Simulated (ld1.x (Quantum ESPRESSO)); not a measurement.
# Zn: generating and testing a TM potential

Do these settings give a usable potential? It is generated, then checked for transferability, scattering, ghosts and hardness.

Program: ld1.x (Quantum ESPRESSO) 7.5. Reference atom: LDA (PW92), scalar-relativistic, spherical and spin-unpolarised. All values are calculated.

**1. The design**

The settings as typed:

- element: zinc (Zn, Z = 30)
- type: norm-conserving Troullier–Martins (Kleinman–Bylander form)
- frozen core: [Ar]
- valence charge: 12
- reference configuration: 3d10 4s2 4p0
- partial waves: 4s (bound): rc 2.10 bohr; 4p (bound, empty): rc 2.75 bohr; 3d (bound): rc 1.10 bohr
- local potential: all-electron potential smoothed inside 1.85 bohr (lloc = -1)
- core correction: a·sin(br)/r model core, default radius (core density twice the valence density)

The nodes and maxima of the atom's own shells, from an earlier all-electron run, set the scale for the radii.

All-electron outer shells of the reference configuration (LDA (PW92), scalar-relativistic, ld1.x):

```
shell  level (eV)  outermost node (bohr)  outermost maximum (bohr)
   3s     -128.63                   0.28                      0.59
   3p      -83.26                   0.25                      0.59
   3d      -10.42                      –                      0.56
   4s       -6.22                   0.85                      2.09
   4p       -1.23                   0.92                      3.04
```

**2. Generation**

Input file Zn.in:

```
 &input
   title='Zn', zed=30., rel=1, dft='PW', iswitch=3,
   config='[Ar] 3d10 4s2 4p0',
   nld=3, rlderiv=3.00, eminld=-3.0, emaxld=5.0, deld=0.02
 /
 &inputp
   pseudotype=2, tm=.true., lloc=-1, rcloc=1.85,
   nlcc=.true.,
   file_pseudopw='Zn.UPF', file_wfcaegen='ae.wfc', file_wfcncgen='nc.wfc', file_beta='beta', file_chi='chi'
 /
3
4S  1  0   2.00   0.00  2.10  2.10  0.0
4P  2  1   0.00   0.00  2.75  2.75  0.0
3D  3  2  10.00   0.00  1.10  1.10  0.0
 &test
   configts(1)='3d10 4s2 4p0'
 /
```

Launch:

```sh
$ ld1.x < Zn.in > Zn.out
```

What the program wrote to Zn.out (without the banner and most projector matrices):

```text
     Program LD1 v.7.5
     --------------------------- All-electron run ----------------------------

     Zn
     scalar relativistic calculation

     atomic number is 30.00
     dft =PW   lsd =0 sic =0 latt =0  beta=0.20 tr2=1.0E-14
     Exchange-correlation= PW
                           (   1   4   0   0   0   0   0)
     mesh =1201 r(mesh) =  99.36527 a.u. xmin = -7.00 dx = 0.01250
     1 Ry =  13.60569312 eV, c = 137.03599908

     n l     nl                  e(Ry)          e(Ha)          e(eV)
     1 0     1S 1( 2.00)      -698.7668      -349.3834     -9507.2061
     2 0     2S 1( 2.00)       -84.9771       -42.4885     -1156.1722
     2 1     2P 1( 6.00)       -73.7524       -36.8762     -1003.4524
     3 0     3S 1( 2.00)        -9.4539        -4.7270      -128.6270
     3 1     3P 1( 6.00)        -6.1197        -3.0599       -83.2634
     3 2     3D 1(10.00)        -0.7662        -0.3831       -10.4246
     4 0     4S 1( 2.00)        -0.4571        -0.2286        -6.2195
     4 1     4P 1( 0.00)        -0.0904        -0.0452        -1.2296

     final scf error:  5.8E-15 reached in  34 iterations

     Etot =   -3586.640087 Ry,   -1793.320044 Ha,  -48798.724372 eV

     Ekin =    3642.273398 Ry,    1821.136699 Ha,   49555.654122 eV
     Encl =   -8648.411760 Ry,   -4324.205880 Ha, -117667.636403 eV
     Eh   =    1557.030336 Ry,     778.515168 Ha,   21184.476938 eV
     Exc  =    -137.532062 Ry,     -68.766031 Ha,   -1871.219029 eV

     normalization and overlap integrals

     s(1S/1S) =  1.000000  <r> =   0.0504  <r2> =    0.0034  r(max) =   0.0329
     s(2S/2S) =  1.000000  <r> =   0.2266  <r2> =    0.0606  r(max) =   0.1894
     s(2P/2P) =  1.000000  <r> =   0.1985  <r2> =    0.0483  r(max) =   0.1513
     s(3S/3S) =  1.000000  <r> =   0.6823  <r2> =    0.5385  r(max) =   0.5908
     s(3P/3P) =  1.000000  <r> =   0.7141  <r2> =    0.6034  r(max) =   0.5908
     s(3D/3D) =  1.000000  <r> =   0.9119  <r2> =    1.1331  r(max) =   0.5620
     s(4S/4S) =  1.000000  <r> =   2.6304  <r2> =    8.1232  r(max) =   2.0882
     s(4P/4P) =  1.000000  <r> =   4.1512  <r2> =   21.1518  r(max) =   3.0383

     ------------------------ End of All-electron run ------------------------

     --------------------- Generating NC pseudopotential ---------------------

      Generating local potential from pseudized AE potential:
      Matching radius rcloc =   1.8500

      Local pseudo, rcloc= 1.866 Estimated cut-off energy=     7.07 Ry

      Computing core charge for nlcc:

       r > 0.33 : true rho core
       r < 0.33 : rho core = a sin(br)/r    a=  58.34  b=   7.23

      Integrated core pseudo-charge :  11.02

      Wfc   4S  rcut= 2.114  Using Troullier-Martins method

      Wfc   4P  rcut= 2.784  Using Troullier-Martins method

      Wfc   3D  rcut= 1.104  Using Troullier-Martins method

     ------------------- End of pseudopotential generation -------------------

     [... the all-electron block is printed once more ...]


     Computing logarithmic derivative in   2.98193
     Computing logarithmic derivative in   2.98193
     Computing the partial wave expansion
     R is outside the sphere for l=    0 j= 0.00
     R is outside the sphere for l=    1 j= 0.00
     R is outside the sphere for l=    2 j= 0.00

     ---------------------- Testing the pseudopotential ----------------------

     Zn
     scalar relativistic calculation

     atomic number is 30.00   valence charge is 12.00
     dft =PW   lsd =0 sic =0 latt =0  beta=0.20 tr2=1.0E-14
     mesh =1201 r(mesh) =  99.36527 xmin = -7.00 dx = 0.01250

     n l     nl             e AE (Ry)        e PS (Ry)    De AE-PS (Ry)
     3 2     3D   1(10.00)       -0.76619       -0.76620        0.00001
     1 0     4S   1( 2.00)       -0.45713       -0.45713        0.00000
     2 1     4P   1( 0.00)       -0.09037       -0.09037       -0.00000

     eps = 9.4E-15  iter =  8

     Etot =   -3586.640087 Ry,   -1793.320044 Ha,  -48798.724372 eV
     Etotps =  -154.063542 Ry,     -77.031771 Ha,   -2096.141279 eV

     Ekin =     182.869204 Ry,      91.434602 Ha,    2488.062274 eV
     Encl =    -265.148949 Ry,    -132.574475 Ha,   -3607.535235 eV
     Ehrt =     120.270544 Ry,      60.135272 Ha,    1636.364119 eV
     Ecxc =     -54.306432 Ry,     -27.153216 Ha,    -738.876645 eV
     (Ecc =     -28.051087 Ry,     -14.025543 Ha,    -381.654477 eV)
     Epseu=    -137.747910 Ry,     -68.873955 Ha,   -1874.155792 eV

     ---------------------- End of pseudopotential test ----------------------
```

It took 1.3 s on 1 thread of Neoverse-V2, shared host. (Generation and the later configuration tests together.)

All-electron and pseudo partial waves u(r) = r·R(r), from the program's wave files:

```
r (bohr)    4s AE   4s PS   3d AE   3d PS
   0.138   0.1667  0.0241  0.2359  0.0739
   0.275  -0.0107  0.0497  0.6813  0.4386
   0.413  -0.2377  0.0791  0.9543  0.9114
   0.550  -0.2749  0.1138  1.0338  1.1290
   0.688  -0.1779  0.1563  1.0010  1.0759
   0.825  -0.0267  0.2076  0.9193  0.9404
   0.963   0.1327  0.2693  0.8219  0.8231
   1.100   0.2754  0.3392  0.7258  0.7258
   1.238   0.3950  0.4146  0.6362  0.6362
   1.375   0.4883  0.4883  0.5565  0.5565
   1.513   0.5586  0.5539  0.4857  0.4857
   1.650   0.6077  0.6047  0.4243  0.4243
   1.788   0.6397  0.6388  0.3705  0.3705
   1.925   0.6572  0.6571  0.3241  0.3241
   2.062   0.6632  0.6632  0.2837  0.2837
   2.200   0.6599  0.6599  0.2484  0.2484
   2.338   0.6493  0.6493  0.2176  0.2176
   2.475   0.6333  0.6333  0.1910  0.1910
   2.613   0.6129  0.6129  0.1676  0.1676
   2.750   0.5897  0.5897  0.1474  0.1474
   2.888   0.5642  0.5642  0.1295  0.1295
   3.025   0.5375  0.5375  0.1140  0.1140
   3.162   0.5101  0.5101  0.1004  0.1004
   3.300   0.4822  0.4822  0.0883  0.0883
   3.438   0.4544  0.4544  0.0778  0.0778
   3.575   0.4272  0.4272  0.0685  0.0685
```

(Continued in part 2 of 2.)
